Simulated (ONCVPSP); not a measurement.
# Mo: generating and testing an ONCV potential

Task: generate the file, and judge it by its errors in other configurations, its logarithmic derivatives, its ghosts and its cutoff.

Method: ONCVPSP 4.0.1.1 (patched build), PBE, scalar-relativistic.

## (1) The atom and the settings

The settings as typed:

```json
{"element": "molybdenum (Mo, Z = 42)", "type": "optimised norm-conserving Vanderbilt (ONCV)", "frozen core": "[Ar] 3d10", "valence charge": "14", "reference configuration": "4s2 4p6 4d5 5s1", "partial waves": "4s+5s: rc 2.15 bohr, ncon 4, nbas 8, qcut 4.4 1/bohr, 2 projectors; 4p: rc 1.15 bohr, ncon 4, nbas 8, qcut 8.1 1/bohr, 2 projectors, debl 3.9 Ha; 4d: rc 2.45 bohr, ncon 3, nbas 8, qcut 6.1 1/bohr, 3 projectors, debl 2.7 Ha", "local potential": "polynomial inside 1.05 bohr (lpopt 5, dvloc0 3 Ha)", "core correction": "Teter function, fcfact 2.25, rcfact 1.35"}
```

## (2) The generation run

File Mo.dat:

```
# ATOM AND REFERENCE CONFIGURATION
# atsym  z   nc   nv     iexc    psfile
  Mo 42.00    6    4        4      upf
#
#   n    l    f
    1    0    2.00
    2    0    2.00
    2    1    6.00
    3    0    2.00
    3    1    6.00
    3    2   10.00
    4    0    2.00
    4    1    6.00
    4    2    5.00
    5    0    1.00
#
# PSEUDOPOTENTIAL AND OPTIMIZATION
# lmax
    2
#
#   l,   rc,      ep,       ncon, nbas, qcut
    0    2.15    0.00    4    8    4.40
    1    1.15    0.00    4    8    8.10
    2    2.45    0.00    3    8    6.10
#
# LOCAL POTENTIAL
# lloc, lpopt,  rc(5),   dvloc0
    4    5    1.05    3.00
#
# VANDERBILT-KLEINMAN-BYLANDER PROJECTORs
# l, nproj, debl
    0    2    1.70
    1    2    3.90
    2    3    2.70
#
# MODEL CORE CHARGE
# icmod, fcfact, rcfact
    3    2.25    1.35
#
# LOG DERIVATIVE ANALYSIS
# epsh1, epsh2, depsh
   -4.00    5.00    0.02
#
# OUTPUT GRID
# rlmax, drl
    6.00    0.01
#
# TEST CONFIGURATIONS
# ncnf
    4
# nvcnf
#   n    l    f
    4
    4    0    2.00
    4    1    6.00
    4    2    5.00
    5    0    0.00
#
    4
    4    0    2.00
    4    1    6.00
    4    2    4.00
    5    0    0.00
#
    4
    4    0    2.00
    4    1    6.00
    4    2    3.00
    5    0    0.00
#
    5
    4    0    2.00
    4    1    6.00
    4    2    4.00
    5    0    1.00
    5    1    1.00
#
```

On the command line:

```
oncvpsp.x < Mo.dat > Mo.out
```

Output in Mo.out (without the consistency checks and plot data):

```text
ONCVPSP  (Optimized Norm-Conservinng Vanderbilt PSeudopotential)
scalar-relativistic version 4.0.1.1, modified

#   n    l    f        energy (Ha)
    1    0    2.00    -7.2847040E+02
    2    0    2.00    -1.0288456E+02
    2    1    6.00    -9.1975058E+01
    3    0    2.00    -1.7512271E+01
    3    1    6.00    -1.3936975E+01
    3    2   10.00    -8.1208295E+00
    4    0    2.00    -2.3647141E+00
    4    1    6.00    -1.4143201E+00
    4    2    5.00    -1.3792070E-01
    5    0    1.00    -1.5018184E-01

Reference configufation results
  iterations    29
  all-electron total energy (Ha)   -4.04861934D+03

Begin loop to  construct optimized pseudo wave functions
and semi-local pseudopoentials for all angular momenta

Calculating optimized projector #   1

 for l=   0

    Fraction of norm inside rc  0.986597
    Optimizing pswf for qcut=   4.41 a_B^-1,  ecut=   9.71 Ha
    Residual kinetic energy error=  9.19D-06 Ha

    Energy error per electron        Cutoff
         Ha          eV             Ha
         0.01000     0.27211        4.66
         0.00100     0.02721        6.23
         0.00010     0.00272        7.41
         0.00001     0.00027        9.99

Calculating optimized projector #   2

 for l=   0

    Fraction of norm inside rc  0.110477
    Optimizing pswf for qcut=   4.41 a_B^-1,  ecut=   9.71 Ha
    Residual kinetic energy error=  1.02D-04 Ha

    Energy error per electron        Cutoff
         Ha          eV             Ha
         0.01000     0.27211        3.51
         0.00100     0.02721        5.04
         0.00010     0.00272        9.67
         0.00001     0.00027       43.81

   Wellstate for l =  1  n =  6
     eigenvalue =   2.4857
     asymptotic potential =   2.9857
     half-point radius =  2.9845

Calculating optimized projector #   1

 for l=   1

    Fraction of norm inside rc  0.461226
    Optimizing pswf for qcut=   8.11 a_B^-1,  ecut=  32.91 Ha
    Residual kinetic energy error=  4.97D-04 Ha

    Energy error per electron        Cutoff
         Ha          eV             Ha
         0.01000     0.27211       22.31
         0.00100     0.02721       30.56
         0.00010     0.00272       77.18
         0.00001     0.00027      145.81

Calculating optimized projector #   2

 for l=   1

    Fraction of norm inside rc  0.061167
    Optimizing pswf for qcut=   8.11 a_B^-1,  ecut=  32.91 Ha
    Residual kinetic energy error=  4.12D-04 Ha

    Energy error per electron        Cutoff
         Ha          eV             Ha
         0.01000     0.27211       18.75
         0.00100     0.02721       29.25
         0.00010     0.00272      113.89
         0.00001     0.00027      203.28

   Wellstate for l =  2  n =  7
     eigenvalue =   2.5621
     asymptotic potential =   3.0621
     half-point radius =  4.7890

   Wellstate for l =  2  n =  8
     eigenvalue =   5.2621
     asymptotic potential =   5.7621
     half-point radius =  4.1695

Calculating optimized projector #   1

 for l=   2

    Fraction of norm inside rc  0.747923
    Optimizing pswf for qcut=   6.09 a_B^-1,  ecut=  18.56 Ha
    Residual kinetic energy error=  6.70D-07 Ha

    Energy error per electron        Cutoff
         Ha          eV             Ha
         0.01000     0.27211       10.32
         0.00100     0.02721       12.90
         0.00010     0.00272       15.17
         0.00001     0.00027       16.63

Calculating optimized projector #   2

 for l=   2

    Fraction of norm inside rc  0.182717
    Optimizing pswf for qcut=   6.09 a_B^-1,  ecut=  18.56 Ha
    Residual kinetic energy error=  2.04D-05 Ha

    Energy error per electron        Cutoff
         Ha          eV             Ha
         0.01000     0.27211       12.40
         0.00100     0.02721       15.17
         0.00010     0.00272       17.09
         0.00001     0.00027       23.27

Calculating optimized projector #   3

 for l=   2

    Fraction of norm inside rc  0.142595
    Optimizing pswf for qcut=   6.09 a_B^-1,  ecut=  18.56 Ha
    Residual kinetic energy error=  9.42D-04 Ha

    Energy error per electron        Cutoff
         Ha          eV             Ha
         0.01000     0.27211       15.60
         0.00100     0.02721       18.86
         0.00010     0.00272       34.33
         0.00001     0.00027       68.19

Construct Vanderbilt / Kleinmman-Bylander projectors

B matrix Hermiticity error, ll=   0
   1   2    1.8378E-04

  Orthonormal projector coefficients  7.9821E+00  1.2222E+00

B matrix Hermiticity error, ll=   1
   1   2   -4.8724E-04

  Orthonormal projector coefficients  9.2112E+00  1.3723E+00

B matrix Hermiticity error, ll=   2
   1   2    1.3043E-04
   1   3   -2.2086E-04
   2   3    1.5597E-04

  Orthonormal projector coefficients  3.4688E+00 -1.2071E+00 -4.9616E-01

Model core correction analysis
  based on d2Exc/dn_idn_j

d2excae - all-electron derivatives

   -3.422041D-02   -3.019414D-02   -1.491491D-02   -1.785671D-03
   -3.019437D-02   -2.833954D-02   -1.654481D-02   -2.282650D-03
   -1.491511D-02   -1.654491D-02   -1.787480D-02   -1.123447D-02
   -1.785472D-03   -2.282057D-03   -1.123160D-02   -2.759604D-02

d2excps - pseudofunction derivatives with no core correction

   -5.283482D-02   -3.168143D-02   -1.325504D-02   -3.494877D-03
   -3.168104D-02   -3.145046D-02   -1.699197D-02   -2.357994D-03
   -1.325470D-02   -1.699204D-02   -1.882964D-02   -1.115074D-02
   -3.497454D-03   -2.357443D-03   -1.114789D-02   -2.769148D-02

rms 2nd derivative error    4.830285E-03

rmatch, rhocmatch    0.7621   10.6614

Teter function model core charge with specified parameters

d2excps - pseudofunction derivatives with core correction

   -3.703305D-02   -2.785579D-02   -1.253071D-02   -2.254411D-03
   -2.785580D-02   -2.952568D-02   -1.664463D-02   -2.102232D-03
   -1.253071D-02   -1.664473D-02   -1.882643D-02   -1.109834D-02
   -2.254264D-03   -2.101644D-03   -1.109549D-02   -2.759180D-02

rms 2nd derivative error    1.438134E-03

Pseudoatom total energy  -68.118042

Diagnostic tests using Vanderbilt-Kleinman-Bylander pseudopotentials
  1 or more projectors used as specified by nproj input data

   l    rcore       rmatch      e in        delta e   norm test  slope test

   0   2.1579118   2.2234307  -2.3647141   0.0000012   1.0001459   1.0001278
   0   2.1579118   2.2234307  -0.1501818   0.0000007   1.0000180   1.0000138

   1   1.1514517   1.1864122  -1.4143201  -0.0000177   1.0001256   1.0001911
   1   1.1514517   1.1864122   2.4856799   0.0000114   1.0005062   1.0005062

   2   2.4614401   2.5361747  -0.1379207  -0.0000096   0.9999942   0.9999621
   2   2.4614401   2.5361747   2.5620793  -0.0000399   1.0001345   1.0001345
   2   2.4614401   2.5361747   5.2620793  -0.0000271   1.0002489   1.0002489

 Testing for bound ghosts
   n   l    E NL Schr. Eq   E Basis Diag.   E Cutoff

   1   0       -2.364713       -2.364695     57.03
   2   0       -0.150181       -0.130616     57.03

   2   1       -1.414338       -1.410641    227.35

   3   2       -0.137930       -0.137132     73.19

 Testing for highly-localized positive-energy ghosts
       l    <radius>/rc     E Basis Diag.   E Cutoff

       0        0.823903        2.928882     57.03  WARNING - GHOST(+)

Test configuration 0

   n   l     f        eae           eps        diff
   1   0  2.0000 -728.47039780
   2   0  2.0000 -102.88456092
   2   1  6.0000  -91.97505839
   3   0  2.0000  -17.51227143
   3   1  6.0000  -13.93697492
   3   2 10.0000   -8.12082945
   4   0  2.0000   -2.36471407   -2.36471287    1.20D-06
   4   1  6.0000   -1.41432009   -1.41433779   -1.77D-05
   4   2  5.0000   -0.13792070   -0.13793029   -9.59D-06
   5   0  1.0000   -0.15018184   -0.15018113    7.13D-07

    Total energies and differences
      AE_ref= -4.04861934D+03  AE_tst= -4.04861934D+03  dif=  0.00D+00
      PS_ref= -6.81180417D+01  PS_tst= -6.81180417D+01  dif=  1.42D-14
      PSP excitation error= -1.42D-14

Test configuration 1

   n   l     f        eae           eps        diff
   1   0  2.0000 -728.71926635
   2   0  2.0000 -103.12951684
   2   1  6.0000  -92.22026278
   3   0  2.0000  -17.75824307
   3   1  6.0000  -14.18292710
   3   2 10.0000   -8.36647840
   4   0  2.0000   -2.61340332   -2.61598986   -2.59D-03
   4   1  6.0000   -1.66434364   -1.66517683   -8.33D-04
   4   2  5.0000   -0.38270971   -0.38295737   -2.48D-04

    Total energies and differences
      AE_ref= -4.04861934D+03  AE_tst= -4.04836612D+03  dif=  2.53D-01
      PS_ref= -6.81180417D+01  PS_tst= -6.78647599D+01  dif=  2.53D-01
      PSP excitation error= -6.55D-05

Test configuration 2

   n   l     f        eae           eps        diff
   1   0  2.0000 -729.15509199
   2   0  2.0000 -103.56975447
   2   1  6.0000  -92.66017218
   3   0  2.0000  -18.19629598
   3   1  6.0000  -14.62097519
   3   2 10.0000   -8.80496008
   4   0  2.0000   -3.04115194   -3.04227446   -1.12D-03
   4   1  6.0000   -2.08554804   -2.08551352    3.45D-05
   4   2  4.0000   -0.76537044   -0.76467913    6.91D-04

    Total energies and differences
      AE_ref= -4.04861934D+03  AE_tst= -4.04779792D+03  dif=  8.21D-01
      PS_ref= -6.81180417D+01  PS_tst= -6.72966173D+01  dif=  8.21D-01
      PSP excitation error= -6.01D-06

Test configuration 3

   n   l     f        eae           eps        diff
   1   0  2.0000 -729.67518224
   2   0  2.0000 -104.09668637
   2   1  6.0000  -93.18668284
   3   0  2.0000  -18.71737570
   3   1  6.0000  -15.14202315
   3   2 10.0000   -9.32684735
   4   0  2.0000   -3.53901479   -3.53668994    2.32D-03
   4   1  6.0000   -2.57322110   -2.56992372    3.30D-03
   4   2  3.0000   -1.20928239   -1.20482244    4.46D-03

    Total energies and differences
      AE_ref= -4.04861934D+03  AE_tst= -4.04681509D+03  dif=  1.80D+00
      PS_ref= -6.81180417D+01  PS_tst= -6.63160356D+01  dif=  1.80D+00
      PSP excitation error=  2.24D-03

Test configuration 4

   n   l     f        eae           eps        diff
   1   0  2.0000 -728.62452253
   2   0  2.0000 -103.04495759
   2   1  6.0000  -92.13494435
   3   0  2.0000  -17.67126447
   3   1  6.0000  -14.09597549
   3   2 10.0000   -8.28031590
   4   0  2.0000   -2.51670790   -2.51404425    2.66D-03
   4   1  6.0000   -1.56100394   -1.55974932    1.25D-03
   4   2  4.0000   -0.25429278   -0.25331583    9.77D-04
   5   0  1.0000   -0.21053717   -0.21060939   -7.22D-05
   5   1  1.0000   -0.07684985   -0.07693543   -8.56D-05

    Total energies and differences
      AE_ref= -4.04861934D+03  AE_tst= -4.04848191D+03  dif=  1.37D-01
      PS_ref= -6.81180417D+01  PS_tst= -6.79810730D+01  dif=  1.37D-01
      PSP excitation error=  4.64D-04
```

Run time: 7.1 s. Hardware: 1 thread of Neoverse-N1, shared host.

Partial waves on a coarse radial grid (AE all-electron, PS pseudo):

```tsv
r (bohr)	4p AE	4p PS	4s AE	4s PS
0.123	0.2116	0.0196	0.3461	0.2149
0.245	-0.4227	0.0803	-0.4150	0.4161
0.368	-0.4820	0.1912	-0.5469	0.5962
0.490	-0.1220	0.3523	-0.1037	0.7438
0.613	0.3184	0.5471	0.4309	0.8554
0.735	0.6686	0.7416	0.8232	0.9261
0.858	0.8934	0.9048	1.0389	0.9571
0.980	1.0000	1.0002	1.1046	0.9507
1.103	1.0185	1.0183	1.0689	0.9119
1.225	0.9780	0.9779	0.9754	0.8483
1.348	0.9025	0.9023	0.8545	0.7668
1.470	0.8108	0.8107	0.7286	0.6760
1.593	0.7135	0.7134	0.6079	0.5812
1.715	0.6194	0.6194	0.5003	0.4893
1.838	0.5312	0.5311	0.4063	0.4031
1.960	0.4523	0.4522	0.3276	0.3270
2.083	0.3820	0.3820	0.2618	0.2617
2.205	0.3215	0.3214	0.2084	0.2084
2.328	0.2690	0.2690	0.1648	0.1648
2.450	0.2247	0.2246	0.1301	0.1301
2.573	0.1869	0.1868	0.1022	0.1022
2.695	0.1553	0.1553	0.0803	0.0802
2.818	0.1286	0.1286	0.0628	0.0627
2.940	0.1065	0.1065	0.0491	0.0491
3.063	0.0879	0.0879	0.0382	0.0382
3.185	0.0726	0.0726	0.0298	0.0298
```

Densities times 4π (e/bohr³); a dash where the program caps the true core:

```tsv
r (bohr)	pseudo valence	true core	model core
0.123	6.542	–	22.93
0.368	7.232	–	15.93
0.613	9.523	45.49	7.48
0.858	10.71	4.125	2.215
1.103	8.347	0.3659	0.3509
1.348	4.96	0.03391	0.01734
1.593	2.617	0.003325	0.0001581
1.838	1.338	0.0003422	0.0002713
2.083	0.7134	3.673e-05	1.55e-06
2.328	0.4136	4.059e-06	1.828e-05
2.573	0.2593	4.591e-07	0
2.818	0.1714	1e-07	2.239e-06
3.063	0.1174	0	0
```

## (3) Transferability, from the output's test configurations

Excitation and ionisation energies from 4s2 4p6 4d5 5s1, with the error of the potential.

```tsv
valence configuration	charge	ΔE all-electron (eV)	error AE − PS (meV)
4s2 4p6 4d5 5s0	+1	6.890	-1.8
4s2 4p6 4d4 5s0	+2	22.352	-0.2
4s2 4p6 4d3 5s0	+3	49.096	+61
4s2 4p6 4d4 5s1 5p1	0	3.740	+13
```

## (4) Scattering by logarithmic derivatives

Taken from the files of the generation run. The phase is arctan(r·R′/R) of the radial function R, unwrapped, with energies in Ha. A pole is an energy at which the radial function vanishes at the test radius. The pseudo phase is shifted by a multiple of π to meet the all-electron one at the reference energy. Levels narrower than the energy grid can be missing from the poles. The last column is the largest difference on the grid between −0.5 and +0.5 Ha.

| channel | radius (bohr) | reference (Ha) | poles AE | poles PS | window around the reference with phases within 0.05 rad (Ha) | largest difference near zero (rad) |
| --- | --- | --- | --- | --- | --- | --- |
| s | 2.18 | -0.15 | -2.27, 2.82 | -2.27, 2.30, 3.79 | below 2.3 | 0.002 |
| p | 1.17 | -1.41 | 3.75 | 3.74 | the whole range | 0.000 |
| d | 2.49 | -0.14 | 0.18, 3.52 | 0.18, 3.52 | the whole range | 0.000 |

Phases (rad) along the scan:

```tsv
E (Ha)	s AE	s PS	d AE	d PS
-3.98	1.338	1.338	1.404	1.404
-3.50	1.303	1.303	1.391	1.391
-3.02	1.229	1.229	1.374	1.373
-2.54	0.480	0.478	1.351	1.351
-2.06	-1.726	-1.726	1.319	1.319
-1.58	-1.859	-1.859	1.267	1.267
-1.10	-1.982	-1.983	1.165	1.165
-0.62	-2.202	-2.203	0.814	0.814
-0.14	-2.773	-2.773	-1.141	-1.141
0.34	-3.801	-3.804	-1.672	-1.672
0.82	-4.299	-4.304	-1.968	-1.968
1.30	-4.492	-4.502	-2.916	-2.916
1.78	-4.592	-4.610	-4.209	-4.209
2.26	-4.656	-4.702	-4.499	-4.499
2.74	-4.705	-5.122	-4.612	-4.612
3.22	-4.748	-7.761	-4.679	-4.679
3.70	-4.792	-7.844	-4.732	-4.732
4.18	-4.845	-7.891	-4.786	-4.786
4.66	-4.924	-7.935	-4.859	-4.859
```

## (5) Plane-wave cutoff and ghosts

From the same output: the cutoffs (Ha) at which the residual kinetic energy of the hardest occupied pseudo-wave falls to 1 and 0.1 mHa per electron are 31 Ha and 77 Ha.

The program's own ghost test: no bound ghost flagged; GHOST(+) flagged for s at 79.7 eV.

Cutoff (Ha) at which the first wave of each channel reaches a given error (Ha per electron):

```tsv
error	s	p	d
1.0e-02	4.7	22.3	10.3
3.2e-03	5.4	26.8	11.7
1.0e-03	6.2	30.6	12.9
3.2e-04	6.8	35.7	14.0
1.0e-04	7.4	77.2	15.2
3.2e-05	8.1	129.8	15.9
1.0e-05	10.0	145.8	16.6
```

## (6) Results

```
                                                quantity                         value
  cutoffs for 1 and 0.1 mHa per electron, occupied waves               31 Ha and 77 Ha
                                            bound ghosts                    none found
                                          GHOST(+) flags                    s at 80 eV
                            largest test error (AE − PS)  +61 meV, for 4s2 4p6 4d3 5s0
largest phase difference near zero energy, channels read                     0.002 rad
 rms error of d²Exc/dn², without and with the model core             4.83 and 1.44 mHa
```

What this shows: The worst unpolarised test, 4s2 4p6 4d3 5s0, is off by 61 meV on 49.1 eV; by total energies transferability rates as fair. That test lies far up in energy; among those under 40 eV, nearer to bonding, the largest error is 13 meV. By its cutoff, 31 Ha for the looser tolerance, it is of middling hardness. The tighter tolerance needs 77 Ha, and converged work needs a cutoff nearer that. At the looser tolerance the 4p wave is the slowest; 4d needs 13 Ha. No bound ghost shows below the valence levels. Near zero energy the phases of the channels with partial waves agree within 0.002 rad. The program also flags highly localised states, GHOST(+) (s).
